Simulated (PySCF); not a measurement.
# CH₆BOP: NMR shifts, electronic excitations and K edges in gas and solvents, part 2 of 2

PySCF 2.14.0. Atoms count from 0. The steps go on from the part before.

### Step 6. TDDFT and polarisability: PBE0/def2-SVPD in acetonitrile

What the job is given:

```
{"job": {"kind": "uv", "xc": "PBE0", "basis": "def2-SVPD", "solvent": "acetonitrile", "nstates": 6, "ntriplets": 0}, "charge": 0, "multiplicity": 1}
C     -1.411184     0.322335     0.239386
O     -0.851848    -0.821659    -0.355909
B      0.467401    -1.009297    -0.528460
P      1.823803     0.203223     0.109671
H     -0.853986     0.626057     1.142135
H     -1.422702     1.167221    -0.468557
H     -2.446747     0.092334     0.525890
H      0.800525    -2.062519    -1.023564
H      1.276763     1.439197    -0.345456
H      2.727363     0.019996    -0.973989
```

Method: TDDFT PBE0/def2-SVPD, vertical, IEF-PCM acetonitrile (non-equilibrium linear response), core orbitals frozen in the response.

What it wrote:

```text
coarse grid: 8608 points
cycle   1  E = -482.5634529822  dE =  1.911e-01  |g| = 4.811e-01  |ddm| = 3.635e+00
cycle   2  E = -482.4883793896  dE =  7.507e-02  |g| = 7.968e-01  |ddm| = 1.034e+00
cycle   3  E = -482.6090637923  dE = -1.207e-01  |g| = 5.211e-02  |ddm| = 5.870e-01
cycle   4  E = -482.6096688777  dE = -6.051e-04  |g| = 1.438e-02  |ddm| = 9.547e-02
cycle   5  E = -482.6097334513  dE = -6.457e-05  |g| = 3.924e-03  |ddm| = 3.501e-02
cycle   6  E = -482.6097378885  dE = -4.437e-06  |g| = 7.433e-04  |ddm| = 6.306e-03
final grid: 77784 points
cycle   7  E = -482.6729579554  dE = -2.112e-05  |g| = 7.729e-03  |ddm| = 7.906e-02
cycle   8  E = -482.6729468128  dE =  1.114e-05  |g| = 1.117e-02  |ddm| = 1.730e-02
cycle   9  E = -482.6729702175  dE = -2.340e-05  |g| = 1.194e-03  |ddm| = 8.757e-03
cycle  10  E = -482.6729705796  dE = -3.621e-07  |g| = 1.018e-04  |ddm| = 1.628e-03
cycle  11  E = -482.6729705819  dE = -2.372e-09  |g| = 3.939e-05  |ddm| = 2.482e-04
cycle  12  E = -482.6729705824  dE = -4.228e-10  |g| = 9.717e-06  |ddm| = 7.784e-05
converged SCF energy = -482.6729705824

Static polarisability (au): isotropic 82.250, principal 70.135 83.410 93.206

Singlet excitations
state   eV       nm        f      main configurations
  1   5.4151    229.0   0.06655   H->L 0.91
  2   6.4267    192.9   0.02553   H->L+1 0.78, H->L+2 0.16
  3   6.6412    186.7   0.05754   H-1->L 0.81
  4   6.7553    183.5   0.13522   H->L+2 0.78, H->L+1 0.12
  5   7.5834    163.5   0.16519   H->L+3 0.56, H->L+5 0.27, H-2->L 0.11
  6   7.6481    162.1   0.06037   H->L+4 0.44, H->L+3 0.23, H-2->L 0.15
```

Run time: 8.2 s. Hardware: 1 thread of Arm Neoverse V1, shared host; peak memory 0.59 GiB.

This run: HOMO -7.25 eV, LUMO -0.55 eV; lowest singlet 5.42 eV.

### Step 7. Excited states and response: PBE0/def2-SVPD in chloroform

The job, as its differences from that of step 6:

```diff
@@ -1,2 +1,2 @@
-{"job": {"kind": "uv", "xc": "PBE0", "basis": "def2-SVPD", "solvent": "acetonitrile", "nstates": 6, "ntriplets": 0}, "charge": 0, "multiplicity": 1}
+{"job": {"kind": "uv", "xc": "PBE0", "basis": "def2-SVPD", "solvent": "chloroform", "nstates": 6, "ntriplets": 0}, "charge": 0, "multiplicity": 1}
 C     -1.411184     0.322335     0.239386
```

With the program's defaults for keys left out, this is: TDDFT PBE0/def2-SVPD, vertical, IEF-PCM chloroform (non-equilibrium linear response), core orbitals frozen in the response.

What it wrote:

```text
coarse grid: 8608 points
cycle   1  E = -482.5615167823  dE =  1.930e-01  |g| = 4.838e-01  |ddm| = 3.636e+00
cycle   2  E = -482.4829601819  dE =  7.856e-02  |g| = 8.083e-01  |ddm| = 1.045e+00
cycle   3  E = -482.6077469997  dE = -1.248e-01  |g| = 5.358e-02  |ddm| = 5.953e-01
cycle   4  E = -482.6083851753  dE = -6.382e-04  |g| = 1.521e-02  |ddm| = 9.939e-02
cycle   5  E = -482.6084572501  dE = -7.207e-05  |g| = 4.166e-03  |ddm| = 3.606e-02
cycle   6  E = -482.6084622631  dE = -5.013e-06  |g| = 8.001e-04  |ddm| = 6.434e-03
final grid: 77784 points
cycle   7  E = -482.6716897516  dE = -2.118e-05  |g| = 7.718e-03  |ddm| = 7.931e-02
cycle   8  E = -482.6716786103  dE =  1.114e-05  |g| = 1.114e-02  |ddm| = 1.740e-02
cycle   9  E = -482.6717020614  dE = -2.345e-05  |g| = 1.213e-03  |ddm| = 8.824e-03
cycle  10  E = -482.6717024361  dE = -3.746e-07  |g| = 1.073e-04  |ddm| = 1.626e-03
cycle  11  E = -482.6717024388  dE = -2.749e-09  |g| = 3.683e-05  |ddm| = 2.500e-04
cycle  12  E = -482.6717024392  dE = -3.680e-10  |g| = 9.179e-06  |ddm| = 7.566e-05
converged SCF energy = -482.6717024392

Static polarisability (au): isotropic 74.829, principal 62.526 75.748 86.213

Singlet excitations
state   eV       nm        f      main configurations
  1   5.3997    229.6   0.06963   H->L 0.91
  2   6.3845    194.2   0.02932   H->L+1 0.78, H->L+2 0.17
  3   6.6301    187.0   0.04786   H-1->L 0.67, H->L+2 0.16, H->L+1 0.09
  4   6.7058    184.9   0.15067   H->L+2 0.64, H-1->L 0.23, H->L+1 0.09
  5   7.5629    163.9   0.16653   H->L+3 0.56, H->L+5 0.32
  6   7.6324    162.4   0.05216   H->L+4 0.52, H->L+5 0.16, H->L+3 0.16
```

It took 8.3 s on 1 thread of Arm Neoverse V1, shared host; peak memory 0.59 GiB.

This run: HOMO -7.24 eV, LUMO -0.55 eV; lowest singlet 5.40 eV.

### Step 8. Core excitations: BHandHLYP/def2-SVPD+aug-pcX-1+pcseg-1

The job, as its differences from that of step 7:

```diff
@@ -1,2 +1,2 @@
-{"job": {"kind": "uv", "xc": "PBE0", "basis": "def2-SVPD", "solvent": "chloroform", "nstates": 6, "ntriplets": 0}, "charge": 0, "multiplicity": 1}
+{"job": {"kind": "xas", "xc": "BHandHLYP", "basis": {"default": "aug-pcX-1", "H": "pcseg-1", "P": "def2-SVPD"}}, "charge": 0, "multiplicity": 1}
 C     -1.411184     0.322335     0.239386
```

Method: core-valence-separated TDA BHandHLYP/aug-pcX-1 H:pcseg-1 P:def2-SVPD, K edges, non-relativistic, gas phase.

What it wrote:

```text
coarse grid: 8608 points
cycle   1  E = -482.8673732830  dE =  2.434e-01  |g| = 5.125e-01  |ddm| = 2.794e+00
cycle   2  E = -482.8518754840  dE =  1.550e-02  |g| = 6.299e-01  |ddm| = 7.893e-01
cycle   3  E = -482.9190020173  dE = -6.713e-02  |g| = 4.520e-02  |ddm| = 4.330e-01
cycle   4  E = -482.9194473751  dE = -4.454e-04  |g| = 1.473e-02  |ddm| = 6.008e-02
cycle   5  E = -482.9195077632  dE = -6.039e-05  |g| = 3.648e-03  |ddm| = 2.105e-02
cycle   6  E = -482.9195115187  dE = -3.755e-06  |g| = 6.400e-04  |ddm| = 3.798e-03
final grid: 77784 points
cycle   7  E = -482.9653792105  dE = -4.347e-05  |g| = 1.782e-03  |ddm| = 1.602e-02
cycle   8  E = -482.9653794273  dE = -2.168e-07  |g| = 8.977e-04  |ddm| = 2.095e-03
cycle   9  E = -482.9653795917  dE = -1.644e-07  |g| = 2.848e-04  |ddm| = 8.251e-04
cycle  10  E = -482.9653796103  dE = -1.867e-08  |g| = 3.121e-05  |ddm| = 2.189e-04
cycle  11  E = -482.9653796106  dE = -2.296e-10  |g| = 1.863e-05  |ddm| = 5.019e-05
converged SCF energy = -482.9653796106

B K edge
   eV          f      from atoms
  187.378   0.08361   B2
  191.384   0.01044   B2
  191.847   0.00291   B2
  192.218   0.00460   B2
  192.500   0.04044   B2
  192.583   0.00237   B2
  192.685   0.00268   B2
  192.798   0.00251   B2

C K edge
   eV          f      from atoms
  286.820   0.03131   C0
  287.097   0.01425   C0
  287.237   0.00866   C0
  287.760   0.03593   C0
  287.956   0.02068   C0
  289.054   0.00135   C0
  289.108   0.00623   C0
  289.277   0.00742   C0

O K edge
   eV          f      from atoms
  531.694   0.02415   O1
  533.974   0.01481   O1
  534.290   0.00585   O1
  535.214   0.00226   O1
  535.406   0.00228   O1
  535.511   0.00065   O1
  535.641   0.00104   O1
  536.167   0.00534   O1
```

It took 6.6 s on 1 thread of Arm Neoverse V1, shared host; peak memory 0.6 GiB.

### Step 9. Comparing the runs: NMR shifts

Shifts (ppm), means over like atoms, with basis size and wall time:

```
                          run    C0    H7    H4    H8     O1    B2    P3  functions   time
PBE0/pcSseg-1 in acetonitrile  59.1  6.02  3.94  2.59  216.8  56.6  40.6        105    7 s
  PBE0/pcSseg-1 in chloroform  58.6  6.06  3.89  2.50  214.7  56.5  40.3        105  5.2 s
```

The continuum's effect on the ground state:

```
     solvent      ε  polarisation energy (Eh)  μ (D)
  chloroform   4.71                   -0.0042   2.22
acetonitrile  35.69                   -0.0062   2.37
```

### Step 10. Side by side: electronic excitations

Excitations and ground-state properties, with basis size and wall time:

```
                           run  lowest singlet (eV)  brightest (eV)      f  gap (eV)  α (Å³)  μ (D)  functions   time
                PBE0/def2-SVPD                 5.43            6.73  0.088      6.67    8.84   1.63        135   12 s
PBE0/def2-SVPD in acetonitrile                 5.42            7.58  0.165      6.69   12.19   2.16        135  8.2 s
  PBE0/def2-SVPD in chloroform                 5.40            7.56  0.167      6.69   11.09   2.00        135  8.3 s
```

The continuum's effect on the ground state:

```
     solvent      ε  polarisation energy (Eh)  μ (D)
  chloroform   4.71                   -0.0035   2.00
acetonitrile  35.69                   -0.0053   2.16
```

### Step 11. Outcome

The summary covers parts 1 to 2.

| quantity | value |
| --- | --- |
| point group | C1 |
| rotational constants (main isotopes) | 13.26, 3.33, 2.75 GHz |
| ¹³C shifts against TMS (PBE0/pcSseg-1, acetonitrile) | 59.1 ppm |
| ¹H shifts against TMS (PBE0/pcSseg-1, acetonitrile, means over atoms taken as alike) | 6.02, 3.94, 2.59 ppm |
| ¹⁷O shifts against H2O (PBE0/pcSseg-1, acetonitrile) | 216.8 ppm |
| ¹¹B shifts against BF3·OEt2 (PBE0/pcSseg-1, acetonitrile) | 56.6 ppm |
| ³¹P shifts against PH3 (PBE0/pcSseg-1, acetonitrile) | 40.6 ppm |
| lowest singlet (PBE0/def2-SVPD) | 5.43 eV (228 nm), f = 0.045 |
| brightest single state of those computed | state 4, 6.73 eV, f = 0.088 |
| surface potential, least and greatest | -1.05 V and 0.96 V |
| B K edge | first line 187.38 eV, strongest 187.38 eV (f = 0.084) |
| C K edge | first line 286.82 eV, strongest 287.76 eV (f = 0.036) |
| O K edge | first line 531.69 eV, strongest 531.69 eV (f = 0.024) |
| range of the shift of O1 | 214.7 to 216.8 ppm |
| range of the lowest singlet | 5.40 to 5.43 eV |

What this shows: Over 9 steps the energy fell by 0.209 eV; of the close pairs, P3–H9 changed most, 1.346 to 1.423 Å. No frequency check was run at this level, so the end point may be a saddle. The lowest singlet, at 5.43 eV, is HOMO→LUMO 0.90 and is weak; of the 6 states computed, the strongest absorption comes from state 4 at 6.73 eV (the last state computed is bright too, and its partners may lie past the list). At the B edge the strongest single line lifts a 1s electron of B2 into several orbitals, led by LUMO (weight 0.69), and it is the first line. At the C edge the strongest single line lifts a 1s electron of C0 into several orbitals, led by LUMO+7 (weight 0.36), 0.9 eV above the first line. At the O edge the strongest single line lifts a 1s electron of O1 into LUMO (weight 0.78), and it is the first line. Absolute edge energies from this method are off by several eV; spacings are better. In ppm, O1 moves most: its shift spreads over 2.1 ppm, from 214.7 (PBE0/pcSseg-1 in chloroform) to 216.8 (PBE0/pcSseg-1 in acetonitrile). Most of that comes from the computed reference, not from the atom's own shielding. The continuum holds electrostatics alone: no hydrogen bonds to the solvent, and the gas-phase geometry is kept. The lowest singlet runs from 5.40 eV (PBE0/def2-SVPD in chloroform) to 5.43 eV (PBE0/def2-SVPD), while the orbital gap spans 6.67 to 6.69 eV. The lowest state need not be the same one in every run.
